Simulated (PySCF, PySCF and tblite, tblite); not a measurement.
# C5H4N2S: telling isomers apart by computed NMR

Aim: see whether computed shieldings tell isomers of C5H4N2S apart.

Programs: PySCF 2.14.0 with density-fitted response routines of our own, and tblite 0.8.0. All values are computed, except where a source is named. Atoms count from 0 throughout.

## Step 1: The molecule as given

12 atoms, charge 0, multiplicity 1; geometry from: MMFF94s geometry. This is the first candidate.

Bonds of the start (Å): C0–C1 1.49, C0–H10 1.11, C0–H8 1.12, C0–H9 1.12, C1–C2 1.41, C1–N7 1.31, C2–C3 1.38, C2–H11 1.07, C3–C4 1.39, C3–S6 1.74, C4–N5 1.15, S6–N7 1.62.

## Step 2: GFN2-xTB relaxation, isomer A, conformer 1

Job settings and geometry (Å):

```
{"job": {"xc": "GFN2-xTB", "basis": "xTB", "kind": "relax"}, "charge": 0, "multiplicity": 1}
C     -2.104100     0.056700     0.088800
C     -0.673200    -0.317400    -0.081900
C      0.422600     0.538600     0.155200
C      1.607200    -0.119700    -0.086900
C      2.911500     0.362600     0.020900
N      3.985600     0.757500     0.107300
S      1.250500    -1.744300    -0.585700
N     -0.347900    -1.529400    -0.472500
H     -2.508000    -0.434200     1.007500
H     -2.693000    -0.307900    -0.785000
H     -2.198700     1.159300     0.184700
H      0.350800     1.560800     0.477900
```

Command:

```console
OMP_NUM_THREADS=1 python ens_run.py task.json out
```

The driver reads the study from task.json and runs its stages one after another.

Log:

```text
step      E/eV     max force
  0    -592.76875    0.866
  1    -592.79355    0.433
  2    -592.80244    0.259
  3    -592.80343    0.183
  4    -592.80322    0.389
  5    -592.80415    0.036
  6    -592.80419    0.019
  7    -592.80422    0.014
  8    -592.80424    0.010
  9    -592.80425    0.009
 10    -592.80426    0.008
 11    -592.80427    0.010
 12    -592.80428    0.011
 13    -592.80429    0.011
 14    -592.80431    0.013
 15    -592.80433    0.014
 16    -592.80436    0.018
 17    -592.80442    0.034
 18    -592.80453    0.049
 19    -592.80475    0.058
 20    -592.80511    0.075
 21    -592.80568    0.111
 22    -592.80696    0.141
 23    -592.80821    0.114
 24    -592.79109    0.678
 25    -592.80935    0.080
 26    -592.80990    0.056
 27    -592.79373    0.654
 28    -592.81067    0.044
 29    -592.81123    0.036
 30    -592.79543    0.657
 31    -592.81183    0.031
 32    -592.81232    0.029
 33    -592.79589    0.676
 34    -592.81284    0.027
 35    -592.81326    0.029
 36    -592.79605    0.686
 37    -592.81372    0.027
 38    -592.81407    0.026
 39    -592.80642    0.489
 40    -592.81456    0.022
 41    -592.81490    0.028
 42    -592.81342    0.275
 43    -592.81542    0.040
 44    -592.81567    0.052
 45    -592.81586    0.135
 46    -592.81615    0.070
 47    -592.81633    0.057
 48    -592.81714    0.033
 49    -592.81742    0.038
 50    -592.81763    0.029
 51    -592.81768    0.047
 52    -592.81777    0.029
 53    -592.81789    0.028
 54    -592.81806    0.021
 55    -592.81812    0.020
 56    -592.81816    0.021
 57    -592.81822    0.020
 58    -592.81831    0.019
 59    -592.81836    0.016
 60    -592.81840    0.011
 61    -592.81842    0.011
 62    -592.81845    0.010
 63    -592.81846    0.009
 64    -592.81847    0.009
 65    -592.81848    0.011
 66    -592.81849    0.013
 67    -592.81851    0.033
 68    -592.81851    0.036
 69    -592.81853    0.009
 70    -592.81854    0.012
 71    -592.81855    0.021
 72    -592.81857    0.020
 73    -592.81858    0.009
 74    -592.81858    0.006
 75    -592.81859    0.008
 76    -592.81859    0.009
 77    -592.81860    0.005
 78    -592.81860    0.002
```

Gain 0.050 eV; displacement 0.36 Å root mean square.

## Step 3: Shieldings, isomer A, conformer 1: WP04/pcSseg-1 in methanol

Job settings and geometry (Å):

```
{"job": {"xc": "WP04", "basis": "pcSseg-1", "solvent": "methanol", "kind": "nmr", "pop": true}, "charge": 0, "multiplicity": 1}
C     -2.104052     0.049148     0.093175
C     -0.676247    -0.299987    -0.137645
C      0.423195     0.494969     0.254088
C      1.603965    -0.112063    -0.105591
C      2.911243     0.332205     0.094152
N      3.987941     0.694119     0.257248
S      1.241906    -1.615399    -0.898395
N     -0.357294    -1.418806    -0.745225
H     -2.294785     0.160823     1.159490
H     -2.741259    -0.734334    -0.305909
H     -2.343291     0.992269    -0.395815
H      0.351894     1.439703     0.760621
```

Log:

```text
coarse grid: 11664 points
cycle   1  E = -711.2055246274  dE =  1.393e+00  |g| = 7.444e-01  |ddm| = 3.810e+00
cycle   2  E = -710.8592455317  dE =  3.463e-01  |g| = 1.420e+00  |ddm| = 2.128e+00
cycle   3  E = -711.3058996357  dE = -4.467e-01  |g| = 3.132e-01  |ddm| = 1.587e+00
cycle   4  E = -711.3283128576  dE = -2.241e-02  |g| = 8.321e-02  |ddm| = 2.886e-01
cycle   5  E = -711.3298388621  dE = -1.526e-03  |g| = 2.943e-02  |ddm| = 1.101e-01
cycle   6  E = -711.3300277211  dE = -1.889e-04  |g| = 1.214e-02  |ddm| = 3.808e-02
cycle   7  E = -711.3300632597  dE = -3.554e-05  |g| = 2.848e-03  |ddm| = 1.145e-02
cycle   8  E = -711.3300650709  dE = -1.811e-06  |g| = 9.338e-04  |ddm| = 2.781e-03
final grid: 111264 points
cycle   9  E = -711.3994022934  dE = -4.064e-05  |g| = 6.851e-03  |ddm| = 3.718e-02
cycle  10  E = -711.3993877384  dE =  1.455e-05  |g| = 1.032e-02  |ddm| = 1.409e-02
cycle  11  E = -711.3994125258  dE = -2.479e-05  |g| = 2.393e-03  |ddm| = 1.013e-02
cycle  12  E = -711.3994138110  dE = -1.285e-06  |g| = 4.594e-04  |ddm| = 2.199e-03
cycle  13  E = -711.3994138502  dE = -3.912e-08  |g| = 2.226e-04  |ddm| = 5.685e-04
cycle  14  E = -711.3994138597  dE = -9.563e-09  |g| = 9.814e-05  |ddm| = 2.373e-04
cycle  15  E = -711.3994138616  dE = -1.864e-09  |g| = 3.579e-05  |ddm| = 9.904e-05
cycle  16  E = -711.3994138619  dE = -2.983e-10  |g| = 9.637e-06  |ddm| = 3.619e-05
converged SCF energy = -711.3994138619

GIAO shielding tensors (ppm)
atom      isotropic    diamagn.    paramagn.     s11        s22        s33       span
  0 C      152.462     246.602     -94.141    137.898    142.796    176.690     38.792
  1 C       -1.175     257.273    -258.448    -63.846    -33.170     93.491    157.337
  2 C       33.170     253.000    -219.830    -53.178     20.580    132.108    185.286
  3 C       29.152     263.377    -234.225    -70.027     35.842    121.641    191.668
  4 C       57.576     259.257    -201.682    -61.662    -54.445    288.834    350.496
  5 N      -56.097     342.064    -398.161   -203.102   -151.953    186.765    389.867
  6 S       17.705    1059.061   -1041.355   -152.950     71.617    134.449    287.399
  7 N      -92.057     330.425    -422.482   -334.856   -126.708    185.393    520.249
  8 H       29.126      28.336       0.790     25.207     27.747     34.424      9.216
  9 H       29.085      27.345       1.739     24.535     28.667     34.052      9.517
 10 H       29.125      28.341       0.784     25.209     27.744     34.422      9.213
 11 H       24.197      33.633      -9.436     21.323     22.748     28.519      7.195
```

It took 20 s on 1 thread of Arm Neoverse V1, shared host.

Key values: HOMO -8.96 eV, LUMO -4.26 eV; dipole 4.55 D.

## Step 4: Single-point energy, isomer A, conformer 1: PBE0/def2-SVP in methanol

Changed since step 3:

```diff
@@ -1,2 +1,2 @@
-{"job": {"xc": "WP04", "basis": "pcSseg-1", "solvent": "methanol", "kind": "nmr", "pop": true}, "charge": 0, "multiplicity": 1}
+{"job": {"xc": "PBE0", "basis": "def2-SVP", "solvent": "methanol", "kind": "sp"}, "charge": 0, "multiplicity": 1}
 C     -2.104052     0.049148     0.093175
```

Log:

```text
coarse grid: 11664 points
cycle   1  E = -699.6459276806  dE =  1.478e+00  |g| = 4.640e-01  |ddm| = 4.658e+00
cycle   2  E = -699.5268472301  dE =  1.191e-01  |g| = 8.631e-01  |ddm| = 1.298e+00
cycle   3  E = -699.6964661095  dE = -1.696e-01  |g| = 1.162e-01  |ddm| = 8.351e-01
cycle   4  E = -699.6994550040  dE = -2.989e-03  |g| = 3.842e-02  |ddm| = 1.465e-01
cycle   5  E = -699.6998047046  dE = -3.497e-04  |g| = 1.321e-02  |ddm| = 6.000e-02
cycle   6  E = -699.6998512721  dE = -4.657e-05  |g| = 3.159e-03  |ddm| = 2.015e-02
cycle   7  E = -699.6998535539  dE = -2.282e-06  |g| = 8.391e-04  |ddm| = 3.918e-03
final grid: 111264 points
cycle   8  E = -699.7736003640  dE = -1.512e-05  |g| = 8.412e-03  |ddm| = 3.602e-02
cycle   9  E = -699.7735848925  dE =  1.547e-05  |g| = 1.133e-02  |ddm| = 2.351e-02
cycle  10  E = -699.7736189806  dE = -3.409e-05  |g| = 1.174e-03  |ddm| = 1.469e-02
cycle  11  E = -699.7736193367  dE = -3.561e-07  |g| = 2.457e-04  |ddm| = 1.561e-03
cycle  12  E = -699.7736193494  dE = -1.271e-08  |g| = 1.033e-04  |ddm| = 3.682e-04
cycle  13  E = -699.7736193516  dE = -2.214e-09  |g| = 4.364e-05  |ddm| = 1.561e-04
cycle  14  E = -699.7736193520  dE = -3.986e-10  |g| = 1.451e-05  |ddm| = 4.706e-05
converged SCF energy = -699.7736193520
```

It took 6.9 s on 1 thread of Arm Neoverse V1, shared host.

This run: HOMO -7.72 eV, LUMO -2.00 eV; dipole 4.28 D.

## Step 5: Boltzmann average, isomer A: properties at WP04/pcSseg-1 in methanol

Job settings and geometry (Å):

```
{"job": {"study": "conf", "smiles": "Cc1cc(C#N)sn1", "search": {"seed": 3689, "n_embed": 45, "ff_keep": 10, "window": 2.5, "nmax": 3, "temps": [250, 298.15, 350], "t_ref": 298.15, "order": 0.0005}, "level": {"nmr": {"xc": "WP04", "basis": "pcSseg-1", "solvent": "methanol"}, "sp": {"xc": "PBE0", "basis": "def2-SVP", "solvent": "methanol"}}, "kind": "conf"}, "charge": 0, "multiplicity": 1}
C     -2.104052     0.049148     0.093175
C     -0.676247    -0.299987    -0.137645
C      0.423195     0.494969     0.254088
C      1.603965    -0.112063    -0.105591
C      2.911243     0.332205     0.094152
N      3.987941     0.694119     0.257248
S      1.241906    -1.615399    -0.898395
N     -0.357294    -1.418806    -0.745225
H     -2.294785     0.160823     1.159490
H     -2.741259    -0.734334    -0.305909
H     -2.343291     0.992269    -0.395815
H      0.351894     1.439703     0.760621
```

Log:

```text
conformer  sym    E(xTB)   E(DFT)   G(298.15 K)  weight  dipole/D
    1     Cs      0.000    0.000    0.000   1.0000    4.284

mean shielding (ppm) by class
class atoms           250 K   298.15 K      350 K
  0 C  0            152.462    152.462    152.462
  1 C  1             -1.175     -1.175     -1.175
  2 C  2              33.17      33.17      33.17
  3 C  3             29.152     29.152     29.152
  4 C  4             57.576     57.576     57.576
  5 N  5            -56.097    -56.097    -56.097
  6 S  6             17.705     17.705     17.705
  7 N  7            -92.057    -92.057    -92.057
  8 H  8,9,10        29.112     29.112     29.112
  9 H  11            24.197     24.197     24.197
```

The search (ETKDG and KDG, MMFF94s, GFN2-xTB) embedded 45 structures, kept 1 distinct ones after the force field and 1 after xTB; 1 was carried on (window 2.5 kcal/mol at the search's own energies). Energies: PBE0/def2-SVP in methanol with D3(BJ).

Conformer by conformer (298 K):

| no. | group | mirror pair | ΔE xTB | ΔE DFT | ΔG | weight (%) | μ (D) | A, B, C (GHz) |
| --- | --- | --- | --- | --- | --- | --- | --- | --- |
| 1 | Cs | no | 0.00 | 0.00 | 0.00 | 100.0 | 4.28 | 4.00, 1.27, 0.97 |

Energies in kcal/mol. ΔG holds xTB vibrations and rotation, symmetry numbers and mirror pairs.

Shifts against references run at the same level ($^{1}$H TMS 31.98, $^{13}$C TMS 175.9 ppm of shielding), by class of atoms, at 298 K:

| atoms | environment | average |
| --- | --- | --- |
| C1 | substituted aromatic carbon next to a ring nitrogen | 177.1 |
| C3 | substituted aromatic carbon next to the ring sulfur | 146.8 |
| C2 | aromatic CH | 142.8 |
| C4 | nitrile carbon | 118.4 |
| C0 | methyl carbon on an aromatic ring | 23.5 |
| H11 | hydrogen on an aromatic CH | 7.78 |
| H8, H9, H10 | hydrogen on a methyl carbon on an aromatic ring | 2.87 |
| N7 | pyridine-type nitrogen of an azole | -92.1 (σ) |
| N5 | nitrile nitrogen | -56.1 (σ) |
| S6 | aromatic ring sulfur | 18 (σ) |

Effective distances for nuclear Overhauser effects, ⟨r⁻⁶⟩^(−1/6) over all pairs of two classes (Å): H8···H11 3.13.

## Step 6: GFN2-xTB relaxation, isomer B, conformer 1

Job settings and geometry (Å):

```
{"job": {"xc": "GFN2-xTB", "basis": "xTB", "kind": "relax"}, "charge": 0, "multiplicity": 1}
C     -1.815900    -0.256800    -0.046200
C     -0.361100    -0.448200    -0.177200
S      0.282600    -1.934200    -0.768200
N      1.870700    -1.496300    -0.660000
C      1.939500    -0.269100    -0.158600
C      0.702600     0.378900     0.124200
C      0.592800     1.705400     0.646500
N      0.500700     2.781900     1.080000
H     -2.057800     0.702400     0.425100
H     -2.278300    -1.043300     0.572100
H     -2.301200    -0.270900    -1.034200
H      2.926600     0.149400    -0.029500
```

Log:

```text
step      E/eV     max force
  0    -592.70797    2.250
  1    -592.68903    5.509
  2    -592.76891    1.251
  3    -592.78306    0.697
  4    -592.79063    0.206
  5    -592.79426    0.205
  6    -592.79638    0.152
  7    -592.79739    0.103
  8    -592.79829    0.091
  9    -592.79922    0.108
 10    -592.80000    0.075
 11    -592.80059    0.074
 12    -592.80109    0.067
 13    -592.80158    0.084
 14    -592.80199    0.063
 15    -592.80229    0.044
 16    -592.80252    0.042
 17    -592.80273    0.044
 18    -592.80290    0.034
 19    -592.80290    0.034
 20    -592.80294    0.056
 21    -592.80298    0.063
 22    -592.80303    0.023
 23    -592.80307    0.026
 24    -592.80315    0.038
 25    -592.80319    0.029
 26    -592.80328    0.029
 27    -592.80339    0.037
 28    -592.80351    0.045
 29    -592.80359    0.030
 30    -592.80363    0.013
 31    -592.80365    0.018
 32    -592.80368    0.022
 33    -592.80370    0.015
 34    -592.80372    0.011
 35    -592.80373    0.018
 36    -592.80375    0.017
 37    -592.80376    0.008
 38    -592.80377    0.008
 39    -592.80377    0.008
 40    -592.80378    0.009
 41    -592.80379    0.007
 42    -592.80379    0.006
 43    -592.80379    0.004
 44    -592.80380    0.004
 45    -592.80380    0.002
```

Gain 0.096 eV; displacement 0.05 Å root mean square.

## Step 7: Shieldings, isomer B, conformer 1: WP04/pcSseg-1 in methanol

Job settings and geometry (Å):

```
{"job": {"xc": "WP04", "basis": "pcSseg-1", "solvent": "methanol", "kind": "nmr", "pop": false}, "charge": 0, "multiplicity": 1}
C     -1.807086    -0.233375    -0.037776
C     -0.353335    -0.481536    -0.177700
S      0.300560    -1.957863    -0.780614
N      1.853828    -1.473937    -0.641140
C      1.936379    -0.266418    -0.168280
C      0.697283     0.364393     0.120926
C      0.561042     1.662782     0.637997
N      0.450083     2.722889     1.060718
H     -1.979994     0.735796     0.425988
H     -2.270618    -1.007911     0.572385
H     -2.291264    -0.246458    -1.014501
H      2.904319     0.180953    -0.024030
```

Log:

```text
coarse grid: 11664 points
cycle   1  E = -711.2180829980  dE =  1.381e+00  |g| = 7.230e-01  |ddm| = 3.793e+00
cycle   2  E = -710.9189715343  dE =  2.991e-01  |g| = 1.337e+00  |ddm| = 1.997e+00
cycle   3  E = -711.3086240459  dE = -3.897e-01  |g| = 3.158e-01  |ddm| = 1.446e+00
cycle   4  E = -711.3314831377  dE = -2.286e-02  |g| = 8.009e-02  |ddm| = 2.974e-01
cycle   5  E = -711.3329891453  dE = -1.506e-03  |g| = 2.444e-02  |ddm| = 1.049e-01
cycle   6  E = -711.3331169882  dE = -1.278e-04  |g| = 7.431e-03  |ddm| = 2.796e-02
cycle   7  E = -711.3331296334  dE = -1.265e-05  |g| = 1.691e-03  |ddm| = 7.184e-03
cycle   8  E = -711.3331301328  dE = -4.993e-07  |g| = 8.859e-04  |ddm| = 1.858e-03
final grid: 111264 points
cycle   9  E = -711.4014358498  dE = -4.043e-05  |g| = 6.864e-03  |ddm| = 4.213e-02
cycle  10  E = -711.4014215431  dE =  1.431e-05  |g| = 1.038e-02  |ddm| = 1.426e-02
cycle  11  E = -711.4014463333  dE = -2.479e-05  |g| = 2.288e-03  |ddm| = 9.601e-03
cycle  12  E = -711.4014473811  dE = -1.048e-06  |g| = 6.210e-04  |ddm| = 1.969e-03
cycle  13  E = -711.4014474586  dE = -7.749e-08  |g| = 2.017e-04  |ddm| = 5.946e-04
cycle  14  E = -711.4014474648  dE = -6.155e-09  |g| = 1.075e-04  |ddm| = 2.206e-04
cycle  15  E = -711.4014474673  dE = -2.532e-09  |g| = 3.155e-05  |ddm| = 1.119e-04
cycle  16  E = -711.4014474675  dE = -2.362e-10  |g| = 6.789e-06  |ddm| = 2.902e-05
converged SCF energy = -711.4014474675

GIAO shielding tensors (ppm)
atom      isotropic    diamagn.    paramagn.     s11        s22        s33       span
  0 C      156.765     248.020     -91.255    137.256    160.159    172.882     35.626
  1 C      -26.571     263.131    -289.702   -121.974    -69.654    111.915    233.888
  2 S       36.575    1061.148   -1024.572   -129.872     99.516    140.082    269.953
  3 N      -77.536     331.417    -408.953   -312.001   -123.759    203.153    515.153
  4 C        9.677     247.271    -237.594    -68.112     -3.930    101.074    169.186
  5 C       63.993     256.560    -192.567     -4.922     73.948    122.954    127.876
  6 C       56.488     262.672    -206.183    -61.358    -54.508    285.332    346.690
  7 N      -40.074     344.119    -384.193   -206.251   -141.735    227.763    434.014
  8 H       28.823      30.831      -2.007     23.540     29.352     33.577     10.037
  9 H       28.953      27.895       1.059     24.367     27.558     34.935     10.568
 10 H       28.995      27.951       1.044     24.690     27.193     35.101     10.411
 11 H       23.566      28.632      -5.066     20.304     24.570     25.824      5.520
```

It took 18 s on 1 thread of Arm Neoverse V1, shared host.

This run: HOMO -9.11 eV, LUMO -3.73 eV; dipole 4.36 D.

## Step 8: Single-point energy, isomer B, conformer 1: PBE0/def2-SVP in methanol

Changed since step 7:

```diff
@@ -1,2 +1,2 @@
-{"job": {"xc": "WP04", "basis": "pcSseg-1", "solvent": "methanol", "kind": "nmr", "pop": false}, "charge": 0, "multiplicity": 1}
+{"job": {"xc": "PBE0", "basis": "def2-SVP", "solvent": "methanol", "kind": "sp"}, "charge": 0, "multiplicity": 1}
 C     -1.807086    -0.233375    -0.037776
```

Log:

```text
coarse grid: 11664 points
cycle   1  E = -699.6556050713  dE =  1.469e+00  |g| = 4.406e-01  |ddm| = 4.584e+00
cycle   2  E = -699.5572616803  dE =  9.834e-02  |g| = 7.984e-01  |ddm| = 1.172e+00
cycle   3  E = -699.7002033982  dE = -1.429e-01  |g| = 1.124e-01  |ddm| = 7.386e-01
cycle   4  E = -699.7030586615  dE = -2.855e-03  |g| = 3.805e-02  |ddm| = 1.550e-01
cycle   5  E = -699.7034373821  dE = -3.787e-04  |g| = 8.393e-03  |ddm| = 5.671e-02
cycle   6  E = -699.7034540773  dE = -1.670e-05  |g| = 3.015e-03  |ddm| = 1.390e-02
cycle   7  E = -699.7034563410  dE = -2.264e-06  |g| = 5.521e-04  |ddm| = 3.834e-03
final grid: 111264 points
cycle   8  E = -699.7765336634  dE = -1.673e-05  |g| = 8.203e-03  |ddm| = 3.297e-02
cycle   9  E = -699.7765207234  dE =  1.294e-05  |g| = 1.075e-02  |ddm| = 2.167e-02
cycle  10  E = -699.7765516221  dE = -3.090e-05  |g| = 9.703e-04  |ddm| = 1.291e-02
cycle  11  E = -699.7765518216  dE = -1.995e-07  |g| = 3.432e-04  |ddm| = 1.115e-03
cycle  12  E = -699.7765518453  dE = -2.371e-08  |g| = 1.164e-04  |ddm| = 3.415e-04
cycle  13  E = -699.7765518483  dE = -2.958e-09  |g| = 2.679e-05  |ddm| = 1.235e-04
cycle  14  E = -699.7765518485  dE = -1.642e-10  |g| = 1.024e-05  |ddm| = 4.439e-05
converged SCF energy = -699.7765518485
```

Run time: 7.2 s. Hardware: 1 thread of Arm Neoverse V1, shared host.

This run: HOMO -7.89 eV, LUMO -1.45 eV; dipole 4.12 D.

## Step 9: Boltzmann average, isomer B: properties at WP04/pcSseg-1 in methanol

Job settings and geometry (Å):

```
{"job": {"study": "conf", "smiles": "Cc1sncc1C#N", "search": {"seed": 3689, "n_embed": 45, "ff_keep": 10, "window": 2.5, "nmax": 3, "temps": [250, 298.15, 350], "t_ref": 298.15, "order": 0.0005}, "level": {"nmr": {"xc": "WP04", "basis": "pcSseg-1", "solvent": "methanol"}, "sp": {"xc": "PBE0", "basis": "def2-SVP", "solvent": "methanol"}}, "kind": "conf"}, "charge": 0, "multiplicity": 1}
C     -1.807086    -0.233375    -0.037776
C     -0.353335    -0.481536    -0.177700
S      0.300560    -1.957863    -0.780614
N      1.853828    -1.473937    -0.641140
C      1.936379    -0.266418    -0.168280
C      0.697283     0.364393     0.120926
C      0.561042     1.662782     0.637997
N      0.450083     2.722889     1.060718
H     -1.979994     0.735796     0.425988
H     -2.270618    -1.007911     0.572385
H     -2.291264    -0.246458    -1.014501
H      2.904319     0.180953    -0.024030
```

Log:

```text
conformer  sym    E(xTB)   E(DFT)   G(298.15 K)  weight  dipole/D
    1     Cs      0.000    0.000    0.000   1.0000    4.115

mean shielding (ppm) by class
class atoms           250 K   298.15 K      350 K
  0 C  0            156.766    156.766    156.766
  1 C  1            -26.571    -26.571    -26.571
  2 S  2             36.575     36.575     36.575
  3 N  3            -77.536    -77.536    -77.536
  4 C  4              9.677      9.677      9.677
  5 C  5             63.993     63.993     63.993
  6 C  6             56.489     56.489     56.489
  7 N  7            -40.074    -40.074    -40.074
  8 H  8,9,10        28.924     28.924     28.924
  9 H  11            23.566     23.566     23.566
```

The search (ETKDG and KDG, MMFF94s, GFN2-xTB) embedded 45 structures, kept 3 distinct ones after the force field and 1 after xTB; 1 was carried on (window 2.5 kcal/mol at the search's own energies). Energies: PBE0/def2-SVP in methanol with D3(BJ).

Conformer by conformer (298 K):

| no. | group | mirror pair | ΔE xTB | ΔE DFT | ΔG | weight (%) | μ (D) | A, B, C (GHz) |
| --- | --- | --- | --- | --- | --- | --- | --- | --- |
| 1 | Cs | no | 0.00 | 0.00 | 0.00 | 100.0 | 4.12 | 3.32, 1.50, 1.04 |

Energies in kcal/mol. ΔG holds xTB vibrations and rotation, symmetry numbers and mirror pairs.

Shifts against references run at the same level ($^{1}$H TMS 31.98, $^{13}$C TMS 175.9 ppm of shielding), by class of atoms, at 298 K:

| atoms | environment | average |
| --- | --- | --- |
| C1 | substituted aromatic carbon next to the ring sulfur | 202.5 |
| C4 | aromatic CH next to a ring nitrogen | 166.3 |
| C6 | nitrile carbon | 119.4 |
| C5 | substituted aromatic carbon | 111.9 |
| C0 | methyl carbon on an aromatic ring | 19.2 |
| H11 | hydrogen on an aromatic CH next to a ring nitrogen | 8.41 |
| H8, H9, H10 | hydrogen on a methyl carbon on an aromatic ring | 3.05 |
| S2 | aromatic ring sulfur | 37 (σ) |
| N3 | pyridine-type nitrogen of an azole | -77.5 (σ) |
| N7 | nitrile nitrogen | -40.1 (σ) |

(Part 1 of 4 ends here.)
